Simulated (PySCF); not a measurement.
# C2H6OSSi: core binding energies at several levels of theory, part 3 of 4

PySCF 2.14.0. Atoms count from 0.

### Step 7. Core-electron binding energies: HF, X2C

Job settings and geometry (Å):

```
{"job": {"kind": "xps", "xc": "HF"}, "charge": 0, "multiplicity": 1}
C     -1.930622    -0.095018     0.326452
C     -1.404867     0.267060    -0.847533
S      0.194122     0.949840    -1.150552
Si     1.353499     0.015885     0.413361
O      2.947717     0.116696    -0.028897
H     -1.406327     0.024985     1.278847
H     -2.934805    -0.524628     0.365389
H     -1.988148     0.160778    -1.768477
H      1.264848     0.725433     1.716069
H      0.842175    -1.381084     0.542985
H      3.186184    -0.279002    -0.872755
```

Level: delta-SCF UKS HF, pcX-2 on the ionised atom, pcseg-1 elsewhere, spin-free X2C.

Log:

```text
ground state, core basis on atom 0 (C), 139 functions
  cycle   1  E = -842.02669237  |g| = 5.67e-01
  cycle   2  E = -842.09968950  |g| = 3.10e-01
  cycle   3  E = -842.11995349  |g| = 6.68e-02
  cycle   4  E = -842.12160172  |g| = 1.50e-02
  cycle   5  E = -842.12171565  |g| = 4.54e-03
  cycle   6  E = -842.12173091  |g| = 1.77e-03
  cycle   7  E = -842.12173354  |g| = 4.63e-04
  E(ground) = -842.12173354 Eh
hole in C 1s of atom 0
  cycle   1  E = -830.87094508  |g| = 1.49e+00
  cycle   2  E = -831.18224774  |g| = 8.78e-01
  cycle   3  E = -831.44445707  |g| = 1.18e-01
  cycle   4  E = -831.45233375  |g| = 3.16e-02
  cycle   5  E = -831.45360680  |g| = 1.93e-02
  cycle   6  E = -831.45460294  |g| = 1.16e-02
  cycle   7  E = -831.45511759  |g| = 8.39e-03
  cycle   8  E = -831.45538514  |g| = 5.51e-03
  cycle   9  E = -831.45560189  |g| = 2.12e-03
  cycle  10  E = -831.45562805  |g| = 9.11e-04
  cycle  11  E = -831.45563047  |g| = 4.92e-04
  E(ion) = -831.45563047 Eh   <S^2> = 0.8583   hole on atom = 1.000   binding energy = 290.239 eV
ground state, core basis on atom 1 (C), 139 functions
  cycle   1  E = -842.12395108  |g| = 2.79e-02
  cycle   2  E = -842.12403595  |g| = 6.59e-03
  cycle   3  E = -842.12404464  |g| = 3.80e-03
  cycle   4  E = -842.12404812  |g| = 3.69e-04
  E(ground) = -842.12404812 Eh
hole in C 1s of atom 1
  cycle   1  E = -830.83792520  |g| = 1.50e+00
  cycle   2  E = -831.08762814  |g| = 9.72e-01
  cycle   3  E = -831.40942041  |g| = 1.44e-01
  cycle   4  E = -831.42019479  |g| = 3.99e-02
  cycle   5  E = -831.42182729  |g| = 2.47e-02
  cycle   6  E = -831.42357402  |g| = 1.96e-02
  cycle   7  E = -831.42548534  |g| = 1.68e-02
  cycle   8  E = -831.42737367  |g| = 1.39e-02
  cycle   9  E = -831.42924020  |g| = 7.41e-03
  cycle  10  E = -831.42960443  |g| = 2.44e-03
  cycle  11  E = -831.42960668  |g| = 1.47e-03
  cycle  12  E = -831.42961799  |g| = 8.40e-04
  cycle  13  E = -831.42962014  |g| = 3.28e-04
  E(ion) = -831.42962014 Eh   <S^2> = 1.0948   hole on atom = 1.000   binding energy = 291.010 eV
ground state, core basis on atom 2 (S), 150 functions
  cycle   1  E = -842.25808150  |g| = 9.91e-02
  cycle   2  E = -842.25831624  |g| = 1.01e-02
  cycle   3  E = -842.25833290  |g| = 3.90e-03
  cycle   4  E = -842.25833679  |g| = 1.15e-03
  cycle   5  E = -842.25833748  |g| = 4.40e-04
  E(ground) = -842.25833748 Eh
hole in S 1s of atom 2
  cycle   1  E = -750.01484544  |g| = 5.05e+00
  cycle   2  E = -751.04343402  |g| = 1.15e+00
  cycle   3  E = -751.19298263  |g| = 1.46e-01
  cycle   4  E = -751.19987095  |g| = 3.74e-02
  cycle   5  E = -751.20050137  |g| = 7.75e-03
  cycle   6  E = -751.20054573  |g| = 3.49e-03
  cycle   7  E = -751.20055882  |g| = 1.51e-03
  cycle   8  E = -751.20056305  |g| = 7.20e-04
  cycle   9  E = -751.20056428  |g| = 3.23e-04
  E(ion) = -751.20056428 Eh   <S^2> = 0.7538   hole on atom = 1.000   binding energy = 2477.808 eV
hole in S 2p of atom 2
  cycle   1  E = -835.61984825  |g| = 1.49e+00
  cycle   2  E = -835.97892240  |g| = 5.59e-01
  cycle   3  E = -836.04711290  |g| = 4.87e-02
  cycle   4  E = -836.04841415  |g| = 2.44e-02
  cycle   5  E = -836.04877026  |g| = 8.08e-03
  cycle   6  E = -836.04887400  |g| = 4.85e-03
  cycle   7  E = -836.04892089  |g| = 2.33e-03
  cycle   8  E = -836.04893678  |g| = 1.31e-03
  cycle   9  E = -836.04894301  |g| = 1.06e-03
  cycle  10  E = -836.04894764  |g| = 1.02e-03
  cycle  11  E = -836.04895162  |g| = 1.01e-03
  cycle  12  E = -836.04895757  |g| = 1.00e-03
  cycle  13  E = -836.04897226  |g| = 9.93e-04
  cycle  14  E = -836.04903809  |g| = 9.28e-04
  cycle  15  E = -836.04911792  |g| = 7.62e-04
  cycle  16  E = -836.04903220  |g| = 1.50e-03
  cycle  17  E = -836.04913448  |g| = 3.86e-04
  cycle  18  E = -836.04913073  |g| = 4.39e-04
  E(ion) = -836.04913073 Eh   <S^2> = 0.8022   hole on atom = 1.001   binding energy = 168.961 eV
  2p3/2 = 168.548 eV   2p1/2 = 169.732 eV
ground state, core basis on atom 3 (Si), 150 functions
  cycle   1  E = -842.19812637  |g| = 7.73e-02
  cycle   2  E = -842.19848774  |g| = 1.01e-02
  cycle   3  E = -842.19851013  |g| = 3.55e-03
  cycle   4  E = -842.19851397  |g| = 1.20e-03
  cycle   5  E = -842.19851465  |g| = 4.31e-04
  E(ground) = -842.19851465 Eh
hole in Si 1s of atom 3
  cycle   1  E = -773.20787686  |g| = 4.32e+00
  cycle   2  E = -774.12509876  |g| = 1.03e+00
  cycle   3  E = -774.24622066  |g| = 1.39e-01
  cycle   4  E = -774.25356191  |g| = 4.98e-02
  cycle   5  E = -774.25475768  |g| = 1.02e-02
  cycle   6  E = -774.25485386  |g| = 4.27e-03
  cycle   7  E = -774.25489078  |g| = 1.89e-03
  cycle   8  E = -774.25490072  |g| = 8.88e-04
  cycle   9  E = -774.25490259  |g| = 5.58e-04
  cycle  10  E = -774.25490351  |g| = 2.78e-04
  E(ion) = -774.25490351 Eh   <S^2> = 0.7549   hole on atom = 1.000   binding energy = 1848.840 eV
hole in Si 2p of atom 3
  cycle   1  E = -837.92428087  |g| = 1.21e+00
  cycle   2  E = -838.19403230  |g| = 4.35e-01
  cycle   3  E = -838.24052392  |g| = 6.02e-02
  cycle   4  E = -838.24231656  |g| = 2.43e-02
  cycle   5  E = -838.24272585  |g| = 8.72e-03
  cycle   6  E = -838.24283147  |g| = 4.57e-03
  cycle   7  E = -838.24288899  |g| = 2.11e-03
  cycle   8  E = -838.24290406  |g| = 1.04e-03
  cycle   9  E = -838.24290764  |g| = 5.94e-04
  cycle  10  E = -838.24290868  |g| = 2.62e-04
  E(ion) = -838.24290868 Eh   <S^2> = 0.7614   hole on atom = 1.002   binding energy = 107.638 eV
  2p3/2 = 107.424 eV   2p1/2 = 108.019 eV
ground state, core basis on atom 4 (O), 139 functions
  cycle   1  E = -842.15482892  |g| = 3.54e-02
  cycle   2  E = -842.15493736  |g| = 7.47e-03
  cycle   3  E = -842.15494568  |g| = 4.23e-03
  cycle   4  E = -842.15494871  |g| = 4.94e-04
  E(ground) = -842.15494871 Eh
hole in O 1s of atom 4
  cycle   1  E = -821.56894915  |g| = 2.20e+00
  cycle   2  E = -822.10463236  |g| = 1.13e+00
  cycle   3  E = -822.37152365  |g| = 9.72e-02
  cycle   4  E = -822.37427959  |g| = 2.03e-02
  cycle   5  E = -822.37463900  |g| = 1.14e-02
  cycle   6  E = -822.37475810  |g| = 4.71e-03
  cycle   7  E = -822.37478257  |g| = 1.41e-03
  cycle   8  E = -822.37478505  |g| = 5.17e-04
  cycle   9  E = -822.37478545  |g| = 2.26e-04
  E(ion) = -822.37478545 Eh   <S^2> = 0.7679   hole on atom = 1.000   binding energy = 538.246 eV
```

It took 29 s on 1 thread of Arm Neoverse V2, shared host; peak memory 0.57 GiB.

Binding energies by hole, beside the orbital energy of the ground state; the difference holds orbital relaxation and, for a density functional, its self-interaction error:

| hole | stands for | environment | ΔSCF (eV; 2p as the shell's mean) | −ε (eV) | ⟨S²⟩ |
| --- | --- | --- | --- | --- | --- |
| C1s on C0 | C0 | terminal =CH2 carbon | 290.24 (doubtful) | 306.2 | 0.858 |
| C1s on C1 | C1 | alkene CH | 291.01 (doubtful) | 307.1 | 1.095 |
| S1s on S2 | S2 | sulfur bonded to C, Si | 2477.81 | 2510.1 | 0.754 |
| S2p on S2 | S2 | sulfur bonded to C, Si | 168.94 | 180.6 | 0.802 |
| Si1s on Si3 | Si3 | silicon bonded to O, S, 2 H | 1848.84 | 1877.3 | 0.755 |
| Si2p on Si3 | Si3 | silicon bonded to O, S, 2 H | 107.62 | 116.3 | 0.761 |
| O1s on O4 | O4 | oxygen bonded to Si, H | 538.25 | 560.2 | 0.768 |

Doubtful: the ion did not converge, its hole moved, or its ⟨S²⟩ is well above 0.75.

With the spin-orbit splitting: S2 2p3/2 168.55, 2p1/2 169.73 eV; Si3 2p3/2 107.42, 2p1/2 108.02 eV. The table gives each 2p level as the mean over the whole 2p shell (two parts 2p3/2, one part 2p1/2), which differs a little from the single hole in the log.

### Step 8. Core holes by ΔSCF: SCAN, X2C

The job, as its differences from that of step 7:

```diff
@@ -1,2 +1,2 @@
-{"job": {"kind": "xps", "xc": "HF"}, "charge": 0, "multiplicity": 1}
+{"job": {"kind": "xps", "basis": "pcX-1"}, "charge": 0, "multiplicity": 1}
 C     -1.930622    -0.095018     0.326452
```

Level: delta-SCF UKS SCAN, pcX-1 on the ionised atom, pcseg-1 elsewhere, spin-free X2C.

Log:

```text
ground state, core basis on atom 0 (C), 118 functions
  cycle   1  E = -844.14430986  |g| = 7.19e-01
  cycle   2  E = -843.88970636  |g| = 1.33e+00
  cycle   3  E = -844.24538473  |g| = 1.52e-01
  cycle   4  E = -844.25085283  |g| = 5.15e-02
  cycle   5  E = -844.25152851  |g| = 2.32e-02
  cycle   6  E = -844.25166147  |g| = 9.67e-03
  cycle   7  E = -844.25168446  |g| = 2.41e-03
  cycle   8  E = -844.25168555  |g| = 8.87e-04
  cycle   9  E = -844.25168651  |g| = 2.75e-04
  E(ground) = -844.30445208 Eh
hole in C 1s of atom 0
  cycle   1  E = -832.99969850  |g| = 1.50e+00
  cycle   2  E = -831.78031138  |g| = 2.00e+00
  cycle   3  E = -833.35089554  |g| = 6.06e-01
  cycle   4  E = -833.44909052  |g| = 4.68e-01
  cycle   5  E = -833.57935752  |g| = 8.62e-02
  cycle   6  E = -833.58241983  |g| = 3.75e-02
  cycle   7  E = -833.58323638  |g| = 9.57e-03
  cycle   8  E = -833.58330408  |g| = 4.33e-03
  cycle   9  E = -833.58331843  |g| = 3.21e-03
  cycle  10  E = -833.58332793  |g| = 1.38e-03
  cycle  11  E = -833.58333331  |g| = 6.59e-04
  cycle  12  E = -833.58333238  |g| = 2.89e-04
  E(ion) = -833.63610083 Eh   <S^2> = 0.7828   hole on atom = 1.000   binding energy = 290.301 eV
ground state, core basis on atom 1 (C), 118 functions
  cycle   1  E = -844.25052096  |g| = 5.82e-02
  cycle   2  E = -844.24702943  |g| = 1.26e-01
  cycle   3  E = -844.25133009  |g| = 8.32e-03
  cycle   4  E = -844.25134402  |g| = 4.78e-03
  cycle   5  E = -844.25135380  |g| = 1.07e-03
  cycle   6  E = -844.25135167  |g| = 4.55e-04
  E(ground) = -844.30414925 Eh
hole in C 1s of atom 1
  cycle   1  E = -832.96069752  |g| = 1.51e+00
  cycle   2  E = -829.80037604  |g| = 2.63e+00
  cycle   3  E = -833.07172667  |g| = 9.53e-01
  cycle   4  E = -833.47148680  |g| = 4.05e-01
  cycle   5  E = -833.52001913  |g| = 2.09e-01
  cycle   6  E = -833.53652912  |g| = 1.02e-01
  cycle   7  E = -833.54363469  |g| = 2.62e-02
  cycle   8  E = -833.54417864  |g| = 9.82e-03
  cycle   9  E = -833.54441673  |g| = 6.88e-03
  cycle  10  E = -833.54458631  |g| = 5.45e-03
  cycle  11  E = -833.54467519  |g| = 2.93e-03
  cycle  12  E = -833.54469053  |g| = 1.10e-03
  cycle  13  E = -833.54468923  |g| = 4.91e-04
  E(ion) = -833.59791078 Eh   <S^2> = 0.8479   hole on atom = 1.000   binding energy = 291.332 eV
ground state, core basis on atom 2 (S), 130 functions
  cycle   1  E = -844.39600364  |g| = 2.63e-01
  cycle   2  E = -844.39511058  |g| = 7.52e-02
  cycle   3  E = -844.39271061  |g| = 1.22e-01
  cycle   4  E = -844.39656659  |g| = 1.54e-02
  cycle   5  E = -844.39663168  |g| = 6.32e-03
  cycle   6  E = -844.39664165  |g| = 1.16e-03
  cycle   7  E = -844.39663982  |g| = 1.54e-04
  E(ground) = -844.43378479 Eh
hole in S 1s of atom 2
  cycle   1  E = -752.15550347  |g| = 5.08e+00
  cycle   2  E = -752.23574496  |g| = 2.25e+00
  cycle   3  E = -752.22623515  |g| = 1.39e+00
  cycle   4  E = -753.26914860  |g| = 4.21e-01
  cycle   5  E = -753.34230838  |g| = 2.59e-01
  cycle   6  E = -753.37372995  |g| = 8.65e-02
  cycle   7  E = -753.37706878  |g| = 2.77e-02
  cycle   8  E = -753.37744517  |g| = 7.53e-03
  cycle   9  E = -753.37745715  |g| = 5.42e-03
  cycle  10  E = -753.37746818  |g| = 7.69e-04
  cycle  11  E = -753.37746980  |g| = 2.56e-04
  E(ion) = -753.40699938 Eh   <S^2> = 0.7514   hole on atom = 1.000   binding energy = 2476.965 eV
hole in S 2p of atom 2
  cycle   1  E = -837.71183015  |g| = 1.52e+00
  cycle   2  E = -837.45471800  |g| = 1.38e+00
  cycle   3  E = -837.98807809  |g| = 5.40e-01
  cycle   4  E = -838.13204835  |g| = 2.25e-01
  cycle   5  E = -838.15452162  |g| = 9.10e-02
  cycle   6  E = -838.15853282  |g| = 3.23e-02
  cycle   7  E = -838.15902710  |g| = 1.01e-02
  cycle   8  E = -838.15905372  |g| = 6.01e-03
  cycle   9  E = -838.15907318  |g| = 7.13e-04
  cycle  10  E = -838.15907374  |g| = 3.60e-04
  E(ion) = -838.20373902 Eh   <S^2> = 0.7533   hole on atom = 1.001   binding energy = 169.528 eV
  2p3/2 = 169.272 eV   2p1/2 = 170.512 eV
ground state, core basis on atom 3 (Si), 130 functions
  cycle   1  E = -844.34894810  |g| = 1.84e-01
  cycle   2  E = -844.34859646  |g| = 5.52e-02
  cycle   3  E = -844.34784978  |g| = 6.87e-02
  cycle   4  E = -844.34928422  |g| = 1.68e-02
  cycle   5  E = -844.34934908  |g| = 6.22e-03
  cycle   6  E = -844.34935730  |g| = 9.40e-04
  cycle   7  E = -844.34935835  |g| = 1.48e-04
  E(ground) = -844.36006426 Eh
hole in Si 1s of atom 3
  cycle   1  E = -775.37823942  |g| = 4.35e+00
  cycle   2  E = -774.46714347  |g| = 2.44e+00
  cycle   3  E = -772.13638395  |g| = 2.11e+00
  cycle   4  E = -775.99075905  |g| = 9.71e-01
  cycle   5  E = -776.38645798  |g| = 2.70e-01
  cycle   6  E = -776.42017162  |g| = 1.39e-01
  cycle   7  E = -776.42867219  |g| = 7.09e-02
  cycle   8  E = -776.43148274  |g| = 1.86e-02
  cycle   9  E = -776.43167046  |g| = 3.42e-03
  cycle  10  E = -776.43167563  |g| = 1.01e-03
  cycle  11  E = -776.43167751  |g| = 4.67e-04
  E(ion) = -776.45168117 Eh   <S^2> = 0.7524   hole on atom = 1.000   binding energy = 1847.881 eV
hole in Si 2p of atom 3
  cycle   1  E = -840.03698861  |g| = 1.23e+00
  cycle   2  E = -839.38682834  |g| = 1.40e+00
  cycle   3  E = -840.18615926  |g| = 4.81e-01
  cycle   4  E = -840.34260418  |g| = 1.60e-01
  cycle   5  E = -840.34738400  |g| = 1.37e-01
  cycle   6  E = -840.35718441  |g| = 2.25e-02
  cycle   7  E = -840.35744507  |g| = 7.90e-03
  cycle   8  E = -840.35747165  |g| = 4.37e-03
  cycle   9  E = -840.35748339  |g| = 9.35e-04
  cycle  10  E = -840.35748322  |g| = 5.00e-04
  E(ion) = -840.37961016 Eh   <S^2> = 0.7516   hole on atom = 1.003   binding energy = 108.314 eV
  2p3/2 = 108.063 eV   2p1/2 = 108.686 eV
ground state, core basis on atom 4 (O), 118 functions
  cycle   1  E = -844.25292906  |g| = 3.75e-02
  cycle   2  E = -844.25286422  |g| = 3.25e-02
  cycle   3  E = -844.25320979  |g| = 9.24e-03
  cycle   4  E = -844.25323266  |g| = 4.95e-03
  cycle   5  E = -844.25323850  |g| = 1.58e-03
  cycle   6  E = -844.25323973  |g| = 3.61e-04
  E(ground) = -844.30301897 Eh
hole in O 1s of atom 4
  cycle   1  E = -823.64148436  |g| = 2.21e+00
  cycle   2  E = -821.68791693  |g| = 2.51e+00
  cycle   3  E = -824.05060175  |g| = 8.18e-01
  cycle   4  E = -824.35540307  |g| = 3.84e-01
  cycle   5  E = -824.43281357  |g| = 1.49e-01
  cycle   6  E = -824.44317662  |g| = 6.20e-02
  cycle   7  E = -824.44503303  |g| = 2.25e-02
  cycle   8  E = -824.44528311  |g| = 9.26e-03
  cycle   9  E = -824.44533439  |g| = 2.52e-03
  cycle  10  E = -824.44534091  |g| = 8.66e-04
  cycle  11  E = -824.44534003  |g| = 3.51e-04
  E(ion) = -824.49709868 Eh   <S^2> = 0.7614   hole on atom = 1.000   binding energy = 538.947 eV
```

Run time: 28 s. Hardware: 1 thread of Arm Neoverse V2, shared host; peak memory 0.57 GiB.

The holes in one table. −ε is the ground-state orbital energy:

```csv
hole,stands for,environment,ΔSCF (eV; 2p as the shell's mean),−ε (eV),⟨S²⟩
C1s on C0,C0,terminal =CH2 carbon,290.30,273.8,0.783
C1s on C1,C1,alkene CH,291.33,274.9,0.848
S1s on S2,S2,"sulfur bonded to C, Si",2476.96,2415.0,0.751
S2p on S2,S2,"sulfur bonded to C, Si",169.69,158.2,0.753
Si1s on Si3,Si3,"silicon bonded to O, S, 2 H",1847.88,1794.6,0.752
Si2p on Si3,Si3,"silicon bonded to O, S, 2 H",108.27,97.4,0.752
O1s on O4,O4,"oxygen bonded to Si, H",538.95,516.8,0.761
```

With the spin-orbit splitting: S2 2p3/2 169.27, 2p1/2 170.51 eV; Si3 2p3/2 108.06, 2p1/2 108.69 eV. The table gives each 2p level as the mean over the whole 2p shell (two parts 2p3/2, one part 2p1/2), which differs a little from the single hole in the log.

(Continued in part 4 of 4.)
